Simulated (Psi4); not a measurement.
# GeH2ClF (SMILES [F][GeH2][Cl]): MP2/cc-pVTZ (density fitting with def2-universal-jkfit, density fitting for correlation, sweep point 3)

What is the vertical electron affinity of GeH2ClF at MP2/cc-pVTZ (density fitting with def2-universal-jkfit, density fitting for correlation, sweep point 3)? 

Program for the calculation: Psi4 1.11.

## (1) The structure to begin with

The species is GeH2ClF (5 atoms), meant as a singlet with charge 0. SMILES: `[F][GeH2][Cl]`. The shape is that of a PBE0-D4/def2-TZVP optimisation.

Bond lengths: F1–Ge2 1.730 Å, Ge2–Cl3 2.133 Å, Ge2–H4 1.528 Å, Ge2–H5 1.528 Å. Angles: F1–Ge2–Cl3 106.4°, F1–Ge2–H4 107.1°, F1–Ge2–H5 107.1°, Cl3–Ge2–H4 109.1°, Cl3–Ge2–H5 109.1°, H4–Ge2–H5 117.4°.

## (2) The energy at MP2/cc-pVTZ (density fitting with def2-universal-jkfit, density fitting for correlation, sweep point 3)

Contents of calc.dat:

```
memory 1600 MB

molecule m {
  F     -0.242000    -0.508000     1.588600
  Ge     0.139900    -0.089200    -0.045500
  Cl    -1.390300     1.244900    -0.698900
  H      0.067600    -1.375500    -0.867400
  H      1.474700     0.654200    -0.018300
  symmetry c1
}

set basis cc-pVTZ
set puream true
set scf_type df
set num_frozen_docc 15
set df_basis_scf def2-universal-jkfit

energy_value, wavefunction = energy('mp2', return_wfn=True)
print_variables()
```

Run with:

```sh
$ psi4 -i calc.dat -o calc.out -n 1
```

calc.out, cut to the lines that bear on the results:

```text
[...]
  Running in c1 symmetry.
[...]
  Nuclear repulsion =  281.182606757185397
[...]
  Multiplicity = 1
[...]
  Nalpha       = 30
  Nbeta        = 30
[...]
    Number of basis functions: 135
[...]
   @DF-RHF iter   1: -2634.76458824519432   -3.35913e+00   1.40988e-02 ADIIS/DIIS
[...]
   @DF-RHF iter  11: -2635.65060001607480   -4.59295e-11   9.39244e-09 DIIS
[...]
    Orbital Energies [Eh]
    ---------------------
    Doubly Occupied:
       1A   -405.300493     2A   -104.839104     3A    -52.204679
       4A    -46.292732     5A    -46.292199     6A    -46.291551
       7A    -26.273038     8A    -10.565119     9A     -8.031640
      10A     -8.030355    11A     -8.030295    12A     -7.253611
      13A     -5.230678    14A     -5.229453    15A     -5.227509
      16A     -1.719970    17A     -1.708318    18A     -1.703985
      19A     -1.701871    20A     -1.701577    21A     -1.546287
      22A     -1.099563    23A     -0.767930    24A     -0.649622
      25A     -0.645798    26A     -0.625388    27A     -0.531074
      28A     -0.519546    29A     -0.477303    30A     -0.461298
[...]
  @DF-RHF Final Energy: -2635.65060001607480
   => Energetics <=
    Nuclear Repulsion Energy =            281.1826067571853969
    One-Electron Energy =               -4231.7624353788851295
    Two-Electron Energy =                1314.9292286056247576
    Total Energy =                      -2635.6506000160748044
[...]
 Multipole Moments:
 ------------------------------------------------------------------------------------
     Multipole            Electronic (a.u.)      Nuclear  (a.u.)        Total (a.u.)
 ------------------------------------------------------------------------------------
 L = 1.  Multiply by 2.5417464519 to convert [e a0] to [Debye]
 Dipole X            :          2.0615910           -1.3410865            0.7205045
 Dipole Y            :         -1.6464934            1.4129620           -0.2335314
 Dipole Z            :          0.5199869           -1.1556266           -0.6356397
 Magnitude           :                                                    0.9887879
[...]
```

Wall time 5.4 s (1 thread of AMD EPYC 9R45 (Zen 5), shared host); peak memory 0.67 GiB.

## (3) The doublet anion at the same level

Contents of clfgeh2.inp:

```
memory 1.6 GB

molecule {
  -1 2
  F     -0.242000    -0.508000     1.588600
  Ge     0.139900    -0.089200    -0.045500
  Cl    -1.390300     1.244900    -0.698900
  H      0.067600    -1.375500    -0.867400
  H      1.474700     0.654200    -0.018300
  symmetry c1
}

set {
  basis           cc-pVTZ
  reference       uhf
  puream          true
  scf_type        df
  num_frozen_docc 15
  maxiter         100
  df_basis_scf    def2-universal-jkfit
}

result, w = energy('mp2', return_wfn=True)
print_variables()
```

Run with:

```sh
$ psi4 -n 1 clfgeh2.inp clfgeh2.out
```

clfgeh2.out, cut to the lines that bear on the results:

```text
[...]
  Running in c1 symmetry.
[...]
  Nuclear repulsion =  281.182606757185397
[...]
  Multiplicity = 2
[...]
  Nalpha       = 31
  Nbeta        = 30
[...]
    Number of basis functions: 135
[...]
   @DF-UHF iter   1: -2634.41220278284572   -3.00675e+00   1.50254e-02 DIIS/ADIIS
[...]
   @DF-UHF iter  27: -2635.56080344571728   -5.91172e-12   4.24082e-09 DIIS
[...]
   @S^2 Observed:                7.577268218E-01
[...]
    Orbital Energies [Eh]
    ---------------------
    Alpha Occupied:
       1A   -405.053680     2A   -104.626255     3A    -51.958178
       4A    -46.046694     5A    -46.045765     6A    -46.045188
       7A    -26.060246     8A    -10.354652     9A     -7.821470
      10A     -7.819614    11A     -7.819368    12A     -7.009265
      13A     -4.987087    14A     -4.985403    15A     -4.983473
      16A     -1.480616    17A     -1.462326    18A     -1.460943
      19A     -1.458748    20A     -1.456013    21A     -1.339695
      22A     -0.897923    23A     -0.555549    24A     -0.441672
      25A     -0.440854    26A     -0.423864    27A     -0.314008
      28A     -0.313005    29A     -0.281622    30A     -0.251074
      31A      0.072108
[...]
  @DF-UHF Final Energy: -2635.56080344571728
   => Energetics <=
    Nuclear Repulsion Energy =            281.1826067571853969
    One-Electron Energy =               -4245.2963087892094336
    Two-Electron Energy =                1328.5528985863065827
    Total Energy =                      -2635.5608034457172835
  UHF NO Occupations:
  HONO-2 :   29  A 1.9995326
  HONO-1 :   30  A 1.9972422
  HONO-0 :   31  A 1.0000000
  LUNO+0 :   32  A 0.0027578
  LUNO+1 :   33  A 0.0004674
[...]
 Multipole Moments:
 ------------------------------------------------------------------------------------
     Multipole            Electronic (a.u.)      Nuclear  (a.u.)        Total (a.u.)
 ------------------------------------------------------------------------------------
 L = 1.  Multiply by 2.5417464519 to convert [e a0] to [Debye]
 Dipole X            :          1.1571090           -1.3410865           -0.1839775
 Dipole Y            :         -1.2908389            1.4129620            0.1221231
 Dipole Z            :          1.1687610           -1.1556266            0.0131343
 Magnitude           :                                                    0.2212110
[...]
```

Run time: 7.8 s. Hardware: 1 thread of AMD EPYC 9R45 (Zen 5), shared host; peak memory 0.67 GiB.

## (4) Outcome

At MP2/cc-pVTZ (density fitting with def2-universal-jkfit, density fitting for correlation, sweep point 3), 15 core orbitals frozen:

| quantity | value |
| --- | --- |
| singlet GeH2ClF: total energy | -2636.28825 Eh |
| singlet GeH2ClF: HOMO energy (Hartree–Fock orbitals) | -12.55 eV |
| singlet GeH2ClF: LUMO energy (Hartree–Fock orbitals) | 2.87 eV |
| singlet GeH2ClF: HOMO–LUMO gap (Hartree–Fock orbitals) | 15.42 eV |
| singlet GeH2ClF: correlation energy (15 core orbitals frozen) | -637.7 mEh |
| doublet anion: total energy | -2636.21869 Eh |
| doublet anion: HOMO energy (Hartree–Fock orbitals) (highest over α and β) | 1.96 eV |
| doublet anion: LUMO energy (Hartree–Fock orbitals) (lowest over α and β) | 8.26 eV |
| doublet anion: correlation energy (15 core orbitals frozen) | -657.9 mEh |
| doublet anion: ⟨S²⟩ of the reference determinant | 0.758 |
| vertical electron affinity (to the doublet anion) | -1.893 eV |

The anion lies 1.89 eV (44 kcal/mol) above the neutral: the electron isn't bound at this level, and such a value depends on the basis. Without diffuse functions anions come out too high. The HOMO (doublet anion) lies at positive energy, 1.96 eV: the electron is unbound at this level or held by a compact basis; values depend on the basis.
